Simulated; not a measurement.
## CH3BrGeO, SMILES C[O][Ge][Br]: vertical energies of changing the electron count, step by step

With the Python package of the program (0.2.0).

The cells in order, each with its output:

In [1]:
```python
import dft
from ase import Atoms
```

In [2]:
```python
BASIS = "6-31G*"
XC = "b3lyp"
```

In [3]:
```python
def total_energy(molecule, charge=0, unpaired=0):
    calc = molecule.calculation().basis(gaussian=BASIS).functional(XC)
    if charge:
        calc = calc.charge(charge)
    if unpaired:
        calc = calc.spin("collinear", total=unpaired)
    report = calc.run(threads=1, pin="off").report
    if report["published_state_doubts"]:
        print("  doubts:", report["published_state_doubts"])
    return report["free_energy_ev"]
```

In [4]:
```python
atoms = Atoms(["C", "O", "Ge", "Br", "H", "H", "H"], positions=[
    [0.1419, 0.8014, 0.2645],
    [-0.0828, -0.3338, 0.9963],
    [0.5457, -1.6897, 0.0048],
    [-0.9626, -2.4064, -1.4965],
    [-0.4749, 0.7984, -0.7197],
    [-0.304, 1.7137, 0.8408],
    [1.198, 1.0484, 0.0641],
])
molecule = dft.Crystal.molecule_from_ase(atoms)
```

In [5]:
```python
# delta-SCF style differences, no relaxation
parent = total_energy(molecule, 0, 0)
cation = total_energy(molecule, 1, 1)
print(f"E(N)   = {parent:.5f} eV")
print(f"E(N-1) = {cation:.5f} eV  (1 unpaired)")
print(f"vertical ionisation energy {cation - parent:.3f} eV")
```
```text
E(N)   = -129684.42712 eV
E(N-1) = -129675.30839 eV  (1 unpaired)
vertical ionisation energy 9.119 eV
```

At this unrelaxed geometry removing an electron costs 9.12 eV.

Reading the output:
- Total energies depend on the basis set; only differences at equal settings carry meaning.
- The geometry is a force-field or estimated start, not a minimum of this method, and the basis set is short of its limit. All parts are taken at fixed geometry, without zero-point energy. At an unrelaxed start these energies can be a whole eV from those at the minimum, and a small affinity can change sign.
- b3lyp holds the VWN-RPA fit, as in Gaussian; the form of ORCA and Turbomole is b3lyp5.
- Finished in 15 s on 1 thread of Arm Neoverse V2, on a shared host, peak memory 0.42 GiB.
